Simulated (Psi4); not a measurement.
**CsF (SMILES [F][Cs]): MP3/def2-TZVPP (core potential)**

Aim: the vertical ionisation energy of CsF at MP3/def2-TZVPP (core potential), from 2 runs. 

The calculation is run with Psi4 1.11.

### Step 1. The structure to begin with

The species is CsF (2 atoms), meant as a singlet with charge 0. As SMILES, `[F][Cs]`. Geometry: the measured bond length.

Bond lengths: F1–Cs2 2.345 Å.

### Step 2. A single-point energy at MP3/def2-TZVPP (core potential)

csf.xyz

```xyz
2
CsF
F      0.000000     0.000000     0.000000
Cs     0.000000     0.000000     2.345351
```

job.py

```python
import psi4

psi4.set_memory(1600000000)
psi4.set_num_threads(1)
psi4.set_output_file('output.dat', False)

with open('csf.xyz') as f:
    atoms = ''.join(f.readlines()[2:])
geom = psi4.geometry('0 1\n' + atoms + 'symmetry c1\nno_reorient\nno_com')

psi4.set_options({
    'basis': 'def2-TZVPP',
    'puream': True,
    'e_convergence': 1e-09,
    'd_convergence': 1e-08,
    'scf_type': 'pk',
    'num_frozen_docc': 1,
    'mp_type': 'conv',
})

result = psi4.energy("mp3")
print(f'mp3 energy: {result:.10f} Eh')
for k, v in sorted(psi4.core.scalar_variables().items()):
    print(f'{k:45s} {v:18.10f}')
```

Command:

```console
$ python job.py
```

output.dat:

```text
[...]
    !!!  WARNING: ECP capability is in beta. Please check occupations closely.  !!!
[...]
  Running in c1 symmetry.
[...]
  Nuclear repulsion =   18.275880268782796
[...]
  Multiplicity = 1
[...]
  Nalpha       = 9
  Nbeta        = 9
[...]
    Number of basis functions: 67
[...]
   @RHF iter   1:  -119.26655093977912   -9.39610e-01   7.98653e-03 ADIIS/DIIS
[...]
   @RHF iter  10:  -119.38101863619858   -1.27898e-12   3.05902e-09 DIIS
[...]
    Orbital Energies [Eh]
    ---------------------
    Doubly Occupied:
       1A    -26.058009     2A     -1.338281     3A     -1.260757
       4A     -0.644371     5A     -0.642788     6A     -0.642788
       7A     -0.423518     8A     -0.423518     9A     -0.404187
[...]
  @RHF Final Energy:  -119.38101863619858
   => Energetics <=
    Nuclear Repulsion Energy =             18.2758802687827959
    One-Electron Energy =                -211.6373639424172097
    Two-Electron Energy =                  73.9804650374358346
    Total Energy =                       -119.3810186361985757
[...]
 Multipole Moments:
 ------------------------------------------------------------------------------------
     Multipole            Electronic (a.u.)      Nuclear  (a.u.)        Total (a.u.)
 ------------------------------------------------------------------------------------
 L = 1.  Multiply by 2.5417464519 to convert [e a0] to [Debye]
 Dipole X            :         -0.0000000            0.0000000           -0.0000000
 Dipole Y            :          0.0000000            0.0000000            0.0000000
 Dipole Z            :        -36.6444910           39.8886395            3.2441485
 Magnitude           :                                                    3.2441485
[...]
	SCS-MP2 Total Energy (a.u.)        :  -119.78156370195434
	SOS-MP2 Total Energy (a.u.)        :  -119.77560561571141
[...]
	SOS-PI-MP2 Total Energy (a.u.)     :  -119.80595846028932
[...]
	MP2 Total Energy (a.u.)            :  -119.79347987444018
[...]
	SCS-MP3 Total Energy (a.u.)        :  -119.78283158558892
[...]
	MP3 Total Energy (a.u.)            :  -119.79855140897848
[...]
```

Wall time 5.1 s (1 thread of Intel Xeon Platinum 8488C (Sapphire Rapids), shared host); peak memory 0.39 GiB.

### Step 3. The doublet cation at the same level

calc.dat

```
memory 1600 MB

molecule mol {
  1 2
  F      0.00000000     0.00000000     0.00000000
  Cs     0.00000000     0.00000000     4.43207106
  units bohr
  symmetry c1
  no_reorient
  no_com
}

set basis def2-TZVPP
set reference uhf
set puream true
set e_convergence 1e-09
set d_convergence 1e-08
set scf_type pk
set num_frozen_docc 1
set maxiter 200
set mp_type conv

e, wfn = energy("mp3", return_wfn=True)
print_variables()
```

Command:

```console
$ psi4 -n 1 calc.dat calc.out
```

calc.out:

```text
[...]
    !!!  WARNING: ECP capability is in beta. Please check occupations closely.  !!!
[...]
  Running in c1 symmetry.
[...]
  Nuclear repulsion =   18.275880260818742
[...]
  Multiplicity = 2
[...]
  Nalpha       = 9
  Nbeta        = 8
[...]
    Number of basis functions: 67
[...]
   @UHF iter   1:  -118.96712205892561   -6.40272e-01   4.58175e-03 DIIS/ADIIS
[...]
   @UHF iter  13:  -119.10843407486794   -1.13687e-12   5.15401e-09 DIIS
[...]
   @S^2 Observed:                7.555519190E-01
[...]
    Orbital Energies [Eh]
    ---------------------
    Alpha Occupied:
       1A    -26.619855     2A     -1.898086     3A     -1.503097
       4A     -1.091532     5A     -0.953084     6A     -0.953084
       7A     -0.858145     8A     -0.858145     9A     -0.832581
    Alpha Virtual:
      10A     -0.122324    11A     -0.081906    12A     -0.081906
      13A     -0.078750    14A     -0.063411    15A     -0.063411
      16A     -0.057885    17A     -0.057885    18A     -0.053385
      19A     -0.040731    20A     -0.007763    21A     -0.007763
      22A     -0.002155    23A     -0.002155    24A      0.021692
      25A      0.222399    26A      0.222399    27A      0.246958
[...]
  @UHF Final Energy:  -119.10843407486794
   => Energetics <=
    Nuclear Repulsion Energy =             18.2758802608187416
    One-Electron Energy =                -205.0483917368709967
    Two-Electron Energy =                  67.6640774011843007
    Total Energy =                       -119.1084340748679438
  UHF NO Occupations:
  HONO-2 :    7  A 1.9991768
  HONO-1 :    8  A 1.9987148
[...]
 Multipole Moments:
 ------------------------------------------------------------------------------------
     Multipole            Electronic (a.u.)      Nuclear  (a.u.)        Total (a.u.)
 ------------------------------------------------------------------------------------
 L = 1.  Multiply by 2.5417464519 to convert [e a0] to [Debye]
 Dipole X            :         -0.0000010            0.0000000           -0.0000010
 Dipole Y            :          0.0000000            0.0000000            0.0000000
 Dipole Z            :        -35.5591445           39.8886395            4.3294951
 Magnitude           :                                                    4.3294951
[...]
	SCS-MP2 Total Energy (a.u.)        :  -119.43782566847432
	SOS-MP2 Total Energy (a.u.)        :  -119.43494848942595
[...]
	SOS-PI-MP2 Total Energy (a.u.)     :  -119.46006498285348
[...]
	MP2 Total Energy (a.u.)            :  -119.44358002657108
[...]
	SCS-MP3 Total Energy (a.u.)        :  -119.44360524612590
[...]
	MP3 Total Energy (a.u.)            :  -119.46669833717742
[...]
```

It took 6.9 s on 1 thread of Intel Xeon Platinum 8488C (Sapphire Rapids), shared host; peak memory 0.39 GiB.

### Step 4. What came out

Level: MP3/def2-TZVPP (core potential), 1 core orbital frozen.

| quantity | value |
| --- | --- |
| singlet CsF: total energy | -119.79855 Eh |
| singlet CsF: HOMO energy (Hartree–Fock orbitals) | -11.00 eV |
| singlet CsF: LUMO energy (Hartree–Fock orbitals) | 0.04 eV |
| singlet CsF: HOMO–LUMO gap (Hartree–Fock orbitals) | 11.04 eV |
| singlet CsF: correlation energy (1 core orbital frozen) | -417.5 mEh |
| doublet cation: total energy | -119.46670 Eh |
| doublet cation: HOMO energy (Hartree–Fock orbitals) (highest over α and β) | -22.66 eV |
| doublet cation: LUMO energy (Hartree–Fock orbitals) (lowest over α and β) | -4.72 eV |
| doublet cation: correlation energy (1 core orbital frozen) | -358.3 mEh |
| doublet cation: ⟨S²⟩ of the reference determinant | 0.756 |
| vertical ionisation energy (to the doublet cation) | 9.030 eV |

What this shows: Removing an electron at fixed nuclei costs 9.03 eV (871 kJ/mol).
